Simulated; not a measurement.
# Zn2CdTe3: from a guess to a relaxed structure

Aim: relax a trial structure of Zn2CdTe3 and see where it ends, then test the end with a random kick.

Computed with an electronic-structure code (DFT PBE, scalar-relativistic, plane waves, PAW, unless a step's input says otherwise).

1 further run of the same task is left out (it didn't finish). Runs told in other sessions of the task aren't counted.

## (1) The starting structure

It takes space group P3m1 (No. 156, trigonal). The conventional cell has a = 4.458 Å, b = 4.458 Å, c = 22.112 Å, α = 90.00°, β = 90.00°, γ = 120.00°. Zn (site symmetry 3m) has 4 Te at 2.68 to 2.71 Å in its first shell of neighbours. Zn (site symmetry 3m) is surrounded by 4 Te at 2.69 to 2.71 Å. Cd (site symmetry 3m) has 4 Te at 2.81 to 2.85 Å in its first shell of neighbours. Te (site symmetry 3m) has 4 Zn at 2.68 to 2.71 Å in its first shell of neighbours. Te (site symmetry 3m) has 3 Zn at 2.71 Å and 1 Cd at 2.85 Å in its first shell of neighbours. Only part of the 12 independent sites is listed.

As a file:

```
CELL_PARAMETERS angstrom
4.45791 0.00000 0.00000
-2.22895 3.86066 0.00000
0.00000 0.00000 22.11230
ATOMIC_POSITIONS crystal
Zn 0.33333 0.66667 0.00173
Zn 0.66667 0.33333 0.16175
Zn 0.66667 0.33333 0.50134
Zn 0.66667 0.33333 0.84131
Cd 0.33333 0.66667 0.33388
Cd 0.33333 0.66667 0.67351
Te 0.33333 0.66667 0.12312
Te 0.33333 0.66667 0.46286
Te 0.33333 0.66667 0.80248
Te 0.66667 0.33333 0.28279
Te 0.66667 0.33333 0.62245
Te 0.66667 0.33333 0.96278
```

The start is the relaxed end of an invented cell (made as: elements ordered on the sites of the ZnTe type, Zn/Cd on Zn (P3m1, No. 156)), taken up again for a closer look.

## (2) A first look at the guess

input.yaml reads:

```yaml
crystal:
  lattice:
    - [4.4579053, 0.0, 0.0]
    - [-2.2289527, 3.8606592, 0.0]
    - [0.0, 0.0, 22.1122999]
  atoms:
    - { symbol: Zn, position: [0.3333333, 0.6666667, 0.001729] }
    - { symbol: Zn, position: [0.6666667, 0.3333333, 0.161749] }
    - { symbol: Zn, position: [0.6666667, 0.3333333, 0.501343] }
    - { symbol: Zn, position: [0.6666667, 0.3333333, 0.841308] }
    - { symbol: Cd, position: [0.3333333, 0.6666667, 0.333881] }
    - { symbol: Cd, position: [0.3333333, 0.6666667, 0.673512] }
    - { symbol: Te, position: [0.3333333, 0.6666667, 0.123122] }
    - { symbol: Te, position: [0.3333333, 0.6666667, 0.462864] }
    - { symbol: Te, position: [0.3333333, 0.6666667, 0.802478] }
    - { symbol: Te, position: [0.6666667, 0.3333333, 0.282786] }
    - { symbol: Te, position: [0.6666667, 0.3333333, 0.622452] }
    - { symbol: Te, position: [0.6666667, 0.3333333, 0.962775] }
basis:
  ecutwfc: 420
kpoints:
  mp_grid: { grid: [6, 6, 1] }
hamiltonian:
  xc: pbe
scf:
  occupations: { method: gaussian, width: 0.1 }
  lower_state_search: "off"
output:
  forces: true
  stress: true
  eigenvalues: true
```

Launch:

```bash
dft run input.yaml --threads 4 --pin off --max-ram 8192MiB --backend cpu --events-out ev --progress --plain --runs-dir out
```

Output, cut to the lines that bear on the results:

```text
[...]
SCF converged after 9 iterations
Free energy (F): -71670.084631 eV
[...]
E sigma→0 (E₀):  -71670.084631 eV
Entropy (-TS):   -0.000000 eV (-0.000 meV/atom)
Fermi energy:    7.036168 eV
[...]
--- Forces (eV/Å), atoms counted from 1 ---
  atom   1  Zn     0.00000000     0.00000000     0.00077980
  atom   2  Zn    -0.00000000    -0.00000000     0.00141522
  atom   3  Zn    -0.00000000    -0.00000000    -0.00027750
  atom   4  Zn    -0.00000000    -0.00000000    -0.00032223
  atom   5  Cd     0.00000000     0.00000000     0.00527472
  atom   6  Cd     0.00000000     0.00000000     0.00670908
  atom   7  Te     0.00000000     0.00000000     0.00304010
  atom   8  Te     0.00000000     0.00000000    -0.00575888
[...]
--- Stress (GPa, compression-positive) ---
       -0.018365       0.000000       0.000000
        0.000000      -0.018365      -0.000000
        0.000000      -0.000000      -0.004618
  P = ⅓ Tr σ = -0.0138 GPa (-0.138 kbar)
--- Band table (eV; the first three rows and the last of 7) ---
[...]
```

Wall time 7.7 s (4 threads of AMD EPYC 7R43 (Zen 3), shared host); peak memory 1.2 GiB.

The probe gives pressure 0.0 GPa, largest force 0.01 eV/Å, gap on this mesh 0.71 eV. The coarse relaxation is skipped.

## (3) Relaxation on the finer mesh

Changes to input.yaml since step 2:

```diff
@@ -21,3 +21,3 @@
 kpoints:
-  mp_grid: { grid: [6, 6, 1] }
+  mp_grid: { grid: [6, 6, 2] }
 hamiltonian:
@@ -25,4 +25,3 @@
 scf:
-  occupations: { method: gaussian, width: 0.1 }
-  lower_state_search: "off"
+  occupations: { method: gaussian, width: 0.02 }
 output:
@@ -31 +30,6 @@
   eigenvalues: true
+relax:
+  adjacent_minimum: "off"
+  f_tol: 0.01
+  max_steps: 80
+  cell: { stress_tol: 0.05 }
```

Launch:

```bash
dft run input.yaml --threads 4 --pin off --max-ram 8192MiB --backend cpu --events-out ev --progress --plain --runs-dir out
```

Output:

```text
Warning: RAYON_NUM_THREADS=4 ignored (pool sized by the plan → 4); use --threads N
Engine: dft, x86_64-unknown-linux-gnu
Pseudopotentials: kind: paw
Pseudopotential: Zn, paw, valence charge 12, recommended cutoff 420 eV (normal), Zn.paw
Pseudopotential: Cd, paw, valence charge 20, recommended cutoff 420 eV (normal), Cd.paw
Pseudopotential: Te, paw, valence charge 16, recommended cutoff 420 eV (normal), Te.paw
Functional definition: PBE
  parameter kappa = 0.804
  parameter beta = 0.06672455060314922
  exchange = pbe_x(kappa = kappa, mu = beta*pi^2/3)
  correlation = pbe_c(beta = beta)
Crystal: 12 atoms, lattice volume = 380.563 Å³
Basis set: ecut = 420 eV, 7495 PW (Γ), exchange–correlation on 60×60×300 points (8 copies of the dense FFT grid, shifted against one another)
Bands: 111, of which v1, the nominal top of the filled ones, is band 92 counted from 1 (91 counted from 0)
Symmetry: 6 space group operations
Space group: P3m1 (ITA 156), of the structure as read, at distance tolerance 7.2e-5 Å
k-points: 14 of 72 (time reversal used)
Non-local potential: Zn, projectors of the file, l = 0: 2, l = 1: 2, l = 2: 3, l = 3: 1
Non-local potential: Cd, projectors of the file, l = 0: 3, l = 1: 2, l = 2: 2, l = 3: 1
Non-local potential: Te, projectors of the file, l = 0: 2, l = 1: 2, l = 2: 2, l = 3: 2
PAW form: soft (Blöchl's): semilocal exchange-correlation on the pseudo side does not see the compensation charge
PAW one-centre angular grid: Zn, 590 points (default); XC on 64 Gauss nodes
PAW one-centre angular grid: Cd, 590 points (default); XC on 64 Gauss nodes
PAW one-centre angular grid: Te, 590 points (default); XC on 64 Gauss nodes
Initial density: superposition of atomic densities (neutral atoms: chi_scale 0, normalization atom), corrected by the library's trained network
Initial wavefunctions: pseudopotential atomic-orbital guess
Functional: x = pbe(κ = 0.804, μ = 0.2195149727645171), c = pbe(β = 0.06672455060314922)
SCF iter   1: F=—  HF=-71670.096663 eV  |F-HF|=—  |Δ(HF+E_count)|=         —  Δρ=1.17e-3  dr2=1.38e-2  ethr=1.77e-3  ⟨swp⟩=6.9  Hψ=6122  notcnv=0  defer=30
preconditioner: auto → Resta (q_TF=auto, 2.417 Å⁻¹)  ε∞=4.7  [insulator: Δε(μ)=0.704 eV  Ē_g=10.327 eV  σ=0.020 eV  W_gap=1.00  n_scr=94 (ndim 8)  ℏωp=19.8 eV  f_vac=0.147  D(μ)=0.00/eV (n_scr^D=0)  ε∞_Penn≈4.7]
SCF iter   2: F=—  HF=-71670.095935 eV  |F-HF|=—  |Δ(HF+E_count)|=   7.27e-4  Δρ=7.17e-4  dr2=4.13e-3  ethr=7.48e-6  ⟨swp⟩=2.1  Hψ=2639  notcnv=0  defer=174
SCF iter   3: F=—  HF=-71670.095828 eV  |F-HF|=—  |Δ(HF+E_count)|=   1.08e-4  Δρ=4.37e-4  dr2=4.95e-4  ethr=2.24e-6  ⟨swp⟩=2.0  Hψ=2216  notcnv=0  defer=174
SCF iter   4: F=—  HF=-71670.095696 eV  |F-HF|=—  |Δ(HF+E_count)|=   1.31e-4  Δρ=1.51e-4  dr2=1.38e-4  ethr=2.69e-7  ⟨swp⟩=2.0  Hψ=2044  notcnv=0  defer=174
SCF iter   5: F=—  HF=-71670.095730 eV  |F-HF|=—  |Δ(HF+E_count)|=   3.36e-5  Δρ=8.56e-5  dr2=4.40e-5  ethr=7.49e-8  ⟨swp⟩=2.0  Hψ=1886  notcnv=0  defer=174
SCF iter   6: F=—  HF=-71670.095972 eV  |F-HF|=—  |Δ(HF+E_count)|=   2.42e-4  Δρ=3.38e-5  dr2=6.75e-6  ethr=2.39e-8  ⟨swp⟩=2.0  Hψ=2130  notcnv=0  defer=174
SCF iter   7: F=—  HF=-71670.095979 eV  |F-HF|=—  |Δ(HF+E_count)|=   7.19e-6  Δρ=9.03e-6  dr2=4.79e-7  ethr=3.67e-9  ⟨swp⟩=2.0  Hψ=2638  notcnv=0  defer=174
SCF iter   8: F=-71670.095980 eV  HF=-71670.095980 eV  |F-HF|=4.18e-8  |Δ(HF+E_count)|=   1.14e-6  Δρ=4.68e-6  dr2=8.11e-8  ethr=5.43e-11  ⟨swp⟩=11.9  Hψ=8021  notcnv=0
SCF 1 converged in 8 iterations: F = -71670.095980 eV  dr2 = 8.11e-8
relax step   1: F+E_penalty+E_count = -71670.09597996 eV  Δ(F+E_penalty+E_count) = +0.000e0 eV  max|allowed force component| = 6.561e-3 eV/Å  Δτ_max = 0.0000 Å  P = -0.014 GPa  Ω = 380.563 Å³  (8 SCF iters, dr2 threshold 1.00e-7 eV, accepted)
Initial density: handed on by an earlier stage of this run
Initial wavefunctions: pseudopotential atomic-orbital guess (no wavefunctions were taken with the density)
iter 1 solved again at ethr=2.07e-7 eV; its pass at ethr=3.10e-3 eV (dr2=3.80e-4 eV) is discarded
SCF iter   1: F=—  HF=-71670.095758 eV  |F-HF|=—  |Δ(HF+E_count)|=         —  Δρ=4.73e-6  dr2=8.09e-8  ethr=2.07e-7  ⟨swp⟩=4.1  Hψ=10620  notcnv=0
eigensolver tolerance schedule: the retry pair's looser diagonalisation over-reported the residual by 4695.03 of it (diagonalisation noise at 0.46 of the residual, at the tolerance the schedule requests for it); recorded, not acted on — ethr = c·dr2/N_el stays at c = 1.0e-1
preconditioner: auto → Resta (q_TF=auto, 2.417 Å⁻¹)  ε∞=4.7  [insulator: Δε(μ)=0.711 eV  Ē_g=10.319 eV  σ=0.020 eV  W_gap=1.00  n_scr=94 (ndim 8)  ℏωp=19.8 eV  f_vac=0.144  D(μ)=0.00/eV (n_scr^D=0)  ε∞_Penn≈4.7]
SCF iter   2: F=—  HF=-71670.095980 eV  |F-HF|=—  |Δ(HF+E_count)|=   2.21e-4  Δρ=2.35e-6  dr2=2.53e-8  ethr=4.40e-11  ⟨swp⟩=3.0  Hψ=3495  notcnv=0
SCF iter   3: F=—  HF=-71670.095980 eV  |F-HF|=—  |Δ(HF+E_count)|=   2.94e-8  Δρ=1.39e-6  dr2=1.22e-8  ethr=1.37e-11  ⟨swp⟩=2.0  Hψ=2052  notcnv=0
SCF iter   4: F=—  HF=-71670.095980 eV  |F-HF|=—  |Δ(HF+E_count)|=   3.42e-8  Δρ=6.20e-7  dr2=2.75e-9  ethr=6.64e-12  ⟨swp⟩=2.0  Hψ=2288  notcnv=0
SCF iter   5: F=—  HF=-71670.095980 eV  |F-HF|=—  |Δ(HF+E_count)|=   8.47e-9  Δρ=2.66e-7  dr2=3.23e-10  ethr=1.49e-12  ⟨swp⟩=2.0  Hψ=2306  notcnv=0
SCF iter   6: F=—  HF=-71670.095980 eV  |F-HF|=—  |Δ(HF+E_count)|=  4.37e-10  Δρ=2.28e-7  dr2=1.41e-10  ethr=1.00e-12  ⟨swp⟩=5.6  Hψ=5497  notcnv=0
SCF iter   7: F=-71670.095980 eV  HF=-71670.095980 eV  |F-HF|=2.91e-11  |Δ(HF+E_count)|=  8.73e-11  Δρ=4.88e-8  dr2=9.80e-12  ethr=1.00e-12  ⟨swp⟩=5.0  Hψ=4802  notcnv=0
SCF 2 converged in 7 iterations: F = -71670.095980 eV  dr2 = 9.80e-12
relax step   2: F+E_penalty+E_count = -71670.09598003 eV  Δ(F+E_penalty+E_count) = -6.703e-8 eV  max|allowed force component| = 6.570e-3 eV/Å  Δτ_max = 0.0000 Å  P = -0.014 GPa  Ω = 380.563 Å³  stress off target by 1.61e-2 GPa  SCF on the basis re-selected at this cell (its energy is not comparable with the rows above)  (7 SCF iters)
basis re-selected at this cell: Δ(F+E_penalty+E_count) = -6.703e-8 eV, ΔP = +0.000 GPa vs the last step (what re-selecting the basis moved, of the pressure what is left beyond the Pulay correction that the steps carried, after the strain that the cell walked since its last selection, with what the two solves' SCF thresholds leave and, on support functions, any second-order correction that the steps lacked; it is no measure of the basis error at this ecutwfc). This SCF's stress stands 1.61e-2 GPa from its target on what of the cell is left free (relax.cell.stress_tol is 5.00e-2 GPa) and its largest allowed force component is 6.57e-3 eV/Å (relax.f_tol is 1.00e-2 eV/Å): within both
SCF converged after 7 iterations
Free energy (F): -71670.095980 eV
Harris-Foulkes:  -71670.095980 eV  (|F-HF|=2.91e-11)
Internal energy: -71670.095980 eV  (E = F + TS)
E sigma→0 (E₀):  -71670.095980 eV
Fermi energy:    7.031207 eV
--- Per-component energies (eV) ---
  E_band       = -2753.590722
  E_kinetic    = 2612.568407
  E_local      = -24983.080112  (includes V_loc(G=0)·N_el)
  E_nonlocal   = 662.565339
  E_hartree    = 12589.737946
  E_xc         = -1643.840282
  E_vxc        = -1270.372357  (∫ρ·V_xc dr)
  E_paw        = -43456.020598  (= ΣΔE_a)
  E_vpaw       = -4954.745277  (= ΣTr[D̂ρ^β])
  E_aug_tail   = -0.002548  (compensation charges beyond the density's cutoff)
  E_ewald      = -17452.024133
  E_smearing   = -0.000000  (= −TS)
  E_closure    = 0.000000  (closes the sum)
  Σ components = -71670.095980   (vs F -71670.095980, Δ=0.00e0)
--- Forces (eV/Å), atoms counted from 1 ---
  atom   1  Zn     0.00000000     0.00000000     0.00019193
  atom   2  Zn    -0.00000000    -0.00000000     0.00031568
  atom   3  Zn    -0.00000000    -0.00000000    -0.00061869
  atom   4  Zn     0.00000000    -0.00000000    -0.00207654
  atom   5  Cd     0.00000000     0.00000000     0.00639499
  atom   6  Cd     0.00000000     0.00000000     0.00656973
  atom   7  Te     0.00000000     0.00000000     0.00308025
  atom   8  Te     0.00000000     0.00000000    -0.00633795
  atom   9  Te     0.00000000     0.00000000    -0.00603511
  atom  10  Te    -0.00000000    -0.00000000     0.00323113
  atom  11  Te    -0.00000000    -0.00000000    -0.00029884
  atom  12  Te    -0.00000000    -0.00000000    -0.00441665
  max |Σ_I F_I| component: 7.82e-8 eV/Å
--- Stress (GPa, compression-positive) ---
       -0.013493      -0.000000       0.000000
        0.000000      -0.013493      -0.000000
        0.000000      -0.000000      -0.016079
  P = ⅓ Tr σ = -0.0144 GPa (-0.144 kbar)
--- Band table (eV; the first three rows and the last of 14) ---
  k-point 0: bands = ["-95.4693", "-95.4630", "-56.5323", "-56.5323", "-56.5307", "-56.5260", "-56.5260", "-56.5243", "-29.5825", "-29.5811", "-29.5809", "-29.5809", "-29.5789", "-29.5789", "-29.5751", "-29.5751", "-29.5732", "-29.5732", "-29.5660", "-29.5660", "-29.5644", "-29.5640", "-29.5640", "-29.5631", "-29.5585", "-29.5585", "-29.5569", "-29.5569", "-29.3474", "-29.3421", "-29.3369", "-29.3369", "-29.3315", "-29.3315", "-29.3151", "-29.3151", "-29.3095", "-29.3095", "-4.7878", "-4.6262", "-4.5770", "-4.2827", "-4.1932", "-4.0726", "-1.5772", "-1.5772", "-1.5707", "-1.5707", "-1.4616", "-1.4143", "-1.3719", "-1.3719", "-1.3657", "-1.3657", "-0.1599", "-0.1599", "-0.1558", "-0.1512", "-0.1512", "-0.1492", "-0.1492", "-0.1344", "-0.1344", "-0.0868", "-0.0622", "0.0092", "0.0092", "0.0103", "0.0103", "0.0179", "0.0179", "0.0291", "0.0291", "0.0819", "1.8894", "2.7337", "2.8068", "4.6180", "4.6865", "5.6732", "5.6732", "5.8881", "5.8881", "5.9329", "5.9329", "6.2874", "6.2874", "6.4390", "6.5315", "6.5315", "6.6754", "6.6754", "7.3866", "7.9436", "8.2491", "8.2815", "8.7836", "9.0547", "10.9018", "10.9018", "10.9981", "11.1486", "11.2006", "11.2006", "11.2432", "11.2432", "11.4612", "11.7844", "11.7844", "12.0696", "12.0696"]
  k-point 1: bands = ["-95.4693", "-95.4630", "-56.5323", "-56.5323", "-56.5307", "-56.5260", "-56.5260", "-56.5243", "-29.5825", "-29.5811", "-29.5809", "-29.5809", "-29.5789", "-29.5789", "-29.5751", "-29.5751", "-29.5732", "-29.5732", "-29.5660", "-29.5660", "-29.5644", "-29.5640", "-29.5640", "-29.5631", "-29.5585", "-29.5585", "-29.5569", "-29.5569", "-29.3474", "-29.3421", "-29.3369", "-29.3369", "-29.3315", "-29.3315", "-29.3151", "-29.3151", "-29.3095", "-29.3095", "-4.7823", "-4.6631", "-4.5264", "-4.3330", "-4.1388", "-4.0958", "-1.5772", "-1.5772", "-1.5707", "-1.5707", "-1.4610", "-1.4148", "-1.3719", "-1.3719", "-1.3656", "-1.3656", "-0.1599", "-0.1599", "-0.1541", "-0.1512", "-0.1512", "-0.1492", "-0.1492", "-0.1344", "-0.1344", "-0.1061", "-0.0305", "0.0092", "0.0092", "0.0103", "0.0103", "0.0179", "0.0179", "0.0291", "0.0291", "0.0645", "2.0927", "2.1803", "3.5716", "3.7133", "5.6710", "5.6793", "5.6793", "5.7413", "5.8393", "5.8393", "5.9962", "5.9962", "6.2478", "6.2478", "6.5712", "6.5712", "6.6547", "6.6547", "7.8846", "7.9085", "8.0605", "8.3317", "8.6067", "9.0727", "10.9088", "10.9088", "11.0005", "11.1262", "11.1262", "11.1333", "11.3503", "11.3503", "11.6862", "11.6862", "11.7372", "12.1971", "12.1971"]
  k-point 2: bands = ["-95.4693", "-95.4630", "-56.5323", "-56.5323", "-56.5307", "-56.5260", "-56.5260", "-56.5243", "-29.5823", "-29.5810", "-29.5810", "-29.5808", "-29.5789", "-29.5787", "-29.5751", "-29.5750", "-29.5732", "-29.5731", "-29.5661", "-29.5658", "-29.5644", "-29.5640", "-29.5639", "-29.5630", "-29.5585", "-29.5585", "-29.5569", "-29.5568", "-29.3473", "-29.3420", "-29.3370", "-29.3369", "-29.3316", "-29.3315", "-29.3151", "-29.3149", "-29.3095", "-29.3093", "-4.6531", "-4.5070", "-4.4603", "-4.1954", "-4.1218", "-4.0118", "-1.5574", "-1.5509", "-1.5298", "-1.5230", "-1.4357", "-1.4044", "-1.3691", "-1.3635", "-1.3628", "-1.3483", "-0.1522", "-0.1455", "-0.1399", "-0.1375", "-0.1345", "-0.1325", "-0.1317", "-0.1195", "-0.1162", "-0.0732", "-0.0477", "0.0015", "0.0079", "0.0095", "0.0101", "0.0168", "0.0181", "0.0271", "0.0306", "0.1113", "2.0211", "2.7251", "2.8062", "4.1005", "4.2114", "4.5399", "4.8140", "5.0266", "5.1707", "5.3401", "5.5726", "5.6262", "5.7152", "5.8437", "6.0370", "6.2514", "6.2749", "6.4587", "8.5430", "8.8648", "9.0167", "9.1510", "9.3919", "9.6128", "10.6651", "10.7072", "10.8468", "11.2810", "11.3220", "11.3435", "11.5064", "11.6874", "11.7396", "11.7813", "11.9540", "12.3498", "12.4606"]
  k-point 13: bands = ["-95.4693", "-95.4630", "-56.5323", "-56.5323", "-56.5307", "-56.5261", "-56.5261", "-56.5243", "-29.5819", "-29.5808", "-29.5806", "-29.5806", "-29.5788", "-29.5786", "-29.5750", "-29.5750", "-29.5730", "-29.5730", "-29.5657", "-29.5656", "-29.5642", "-29.5636", "-29.5635", "-29.5626", "-29.5585", "-29.5585", "-29.5569", "-29.5569", "-29.3469", "-29.3417", "-29.3372", "-29.3370", "-29.3318", "-29.3316", "-29.3146", "-29.3146", "-29.3091", "-29.3090", "-3.9730", "-3.9674", "-3.9448", "-3.9399", "-3.9249", "-3.9243", "-1.5275", "-1.5212", "-1.3934", "-1.3868", "-1.3832", "-1.3772", "-1.3709", "-1.3701", "-1.0191", "-1.0082", "-0.1222", "-0.0973", "-0.0914", "-0.0911", "-0.0867", "-0.0539", "-0.0222", "-0.0195", "-0.0038", "-0.0034", "0.0005", "0.0015", "0.0031", "0.0063", "0.0101", "0.0195", "0.1669", "0.1719", "0.2041", "0.2099", "1.9228", "2.0284", "2.1123", "2.1552", "2.5463", "2.6739", "3.3822", "3.5413", "3.8505", "4.1239", "4.6093", "4.6802", "4.6820", "4.6980", "4.7314", "4.7862", "5.3343", "5.4084", "9.2797", "9.3824", "9.9891", "10.0462", "10.3202", "10.4148", "10.4618", "10.4669", "11.4893", "11.7474", "12.1506", "12.2798", "12.3514", "12.4494", "12.8865", "12.9195", "13.1283", "13.2399", "13.7089"]
--- Relaxed structure (1 steps of the walk, 1 accepted, 1 SCFs on fresh bases) ---
  F+E_penalty+E_count = -71670.09598003 eV   max|allowed force component| = 6.570e-3 eV/Å   (the final SCF, on the basis selected at the relaxed cell)
  cell:  # Å, volume = 380.5627 Å³
    - [4.457905278369406, 2.886751344807476e-8, 0.0]
    - [-2.2289526641847024, 3.860659204298888, 0.0]
    - [0.0, 0.0, 22.1122999]
  atoms:
    - { symbol: Zn, position: [0.3333333333333333, 0.6666666666666665, 0.0017289999999999996] }
    - { symbol: Zn, position: [0.6666666666666666, 0.33333333333333326, 0.16174899999999998] }
    - { symbol: Zn, position: [0.6666666666666666, 0.33333333333333326, 0.5013429999999999] }
    - { symbol: Zn, position: [0.6666666666666666, 0.33333333333333326, 0.8413079999999998] }
    - { symbol: Cd, position: [0.3333333333333333, 0.6666666666666665, 0.33388099999999993] }
    - { symbol: Cd, position: [0.3333333333333333, 0.6666666666666665, 0.6735119999999999] }
    - { symbol: Te, position: [0.3333333333333333, 0.6666666666666665, 0.12312199999999998] }
    - { symbol: Te, position: [0.3333333333333333, 0.6666666666666665, 0.46286399999999994] }
    - { symbol: Te, position: [0.3333333333333333, 0.6666666666666665, 0.8024779999999999] }
    - { symbol: Te, position: [0.6666666666666666, 0.33333333333333326, 0.2827859999999999] }
    - { symbol: Te, position: [0.6666666666666666, 0.33333333333333326, 0.6224519999999999] }
    - { symbol: Te, position: [0.6666666666666666, 0.33333333333333326, 0.9627749999999999] }
```

Run time: 41 s. Hardware: 4 threads of AMD EPYC 7R43 (Zen 3), shared host; peak memory 1.4 GiB.

The steps of the relaxation:

| step | energy from step 1 (eV/cell) | largest force component (eV/Å) | pressure (GPa) | volume (Å³) |
| --- | --- | --- | --- | --- |
| 1 | 0.0000 | 0.0066 | -0.01 | 380.56 |
| 2 | 0.0000 | 0.0066 | -0.01 | 380.56 |

Step 1 is the start. Step 2 repeats the geometry before it on a plane-wave basis chosen anew for that cell, so its energy need not be comparable with the rows above.

|  | before | after | change |
| --- | --- | --- | --- |
| a (Å) | 4.458 | 4.458 | 0.0 % |
| b (Å) | 4.458 | 4.458 | 0.0 % |
| c (Å) | 22.112 | 22.112 | 0.0 % |
| volume (Å³/atom) | 31.71 | 31.71 | 0.0 % |
| shortest distance (Å) | 2.676 | 2.676 | 0.0 % |
| space group (0.01 Å) | P3m1 | P3m1 | same |

Forces and stress were held to the start's 6 operations: a distortion of lower symmetry was not tested.

(Part 1 of 4 ends here.)
